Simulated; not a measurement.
# NbGaSe3: the cost of one run

Computed with an electronic-structure code (DFT PBE, scalar-relativistic, plane waves, PAW, unless a step's input says otherwise).

1 further run of the same task is left out (set aside as unsound or not needed).

## 1. The starting structure

It takes space group Pmmm (No. 47, orthorhombic). Conventional cell: a = 4.578 Å, b = 4.726 Å, c = 4.975 Å, α = 90.00°, β = 90.00°, γ = 90.00°. Nb (site symmetry mmm) is surrounded by 12 Se at 3.29 to 3.43 Å. Around Ga (site symmetry mmm) lie 6 Se at 2.29 to 2.49 Å. Se (site symmetry mmm) has 2 Ga at 2.29 Å as nearest neighbours. Se (site symmetry mmm) has 2 Ga at 2.49 Å and 4 Nb at 3.29 Å as nearest neighbours. Around Se (site symmetry mmm) lie 2 Ga at 2.36 Å and 4 Nb at 3.38 Å.

Coordinates:

```
CELL_PARAMETERS angstrom
4.57849 0.00000 0.00000
0.00000 4.72618 0.00000
0.00000 0.00000 4.97549
ATOMIC_POSITIONS crystal
Nb 0.00000 0.00000 0.00000
Ga 0.50000 0.50000 0.50000
Se 0.00000 0.50000 0.50000
Se 0.50000 0.50000 0.00000
Se 0.50000 0.00000 0.50000
```

The cell is invented: species swapped into a database cell of TiPbO3 (Pmmm, No. 47), with Ga on the Ti sites, Nb on the Pb sites and Se on the O sites. Lengths come from tabulated atomic sizes and are only a guess.

## 2. A first look at the guess

Input file input.yaml:

```yaml
crystal:
  lattice:
    - [4.57849144, 0.0, 0.0]
    - [0.0, 4.72618471, 0.0]
    - [0.0, 0.0, 4.97549091]
  atoms:
    - { symbol: Nb, position: [0.0, 0.0, 0.0] }
    - { symbol: Ga, position: [0.5, 0.5, 0.5] }
    - { symbol: Se, position: [0.0, 0.5, 0.5] }
    - { symbol: Se, position: [0.5, 0.5, 0.0] }
    - { symbol: Se, position: [0.5, 0.0, 0.5] }
basis:
  ecutwfc: 420
kpoints:
  mp_grid: { grid: [4, 4, 4] }
hamiltonian:
  xc: pbe
scf:
  occupations: { method: gaussian, width: 0.1 }
  lower_state_search: "off"
output:
  forces: true
  stress: true
  eigenvalues: true
```

Run with:

```
> dft run input.yaml --threads 1 --pin off --max-ram 2560MiB --backend cpu --events-out ev --progress --plain --runs-dir out
```

What time and memory should one allow on 1 thread of Intel Xeon 6975P-C (Granite Rapids), shared host?

About 3.6 s, with a peak of 0.45 GiB.
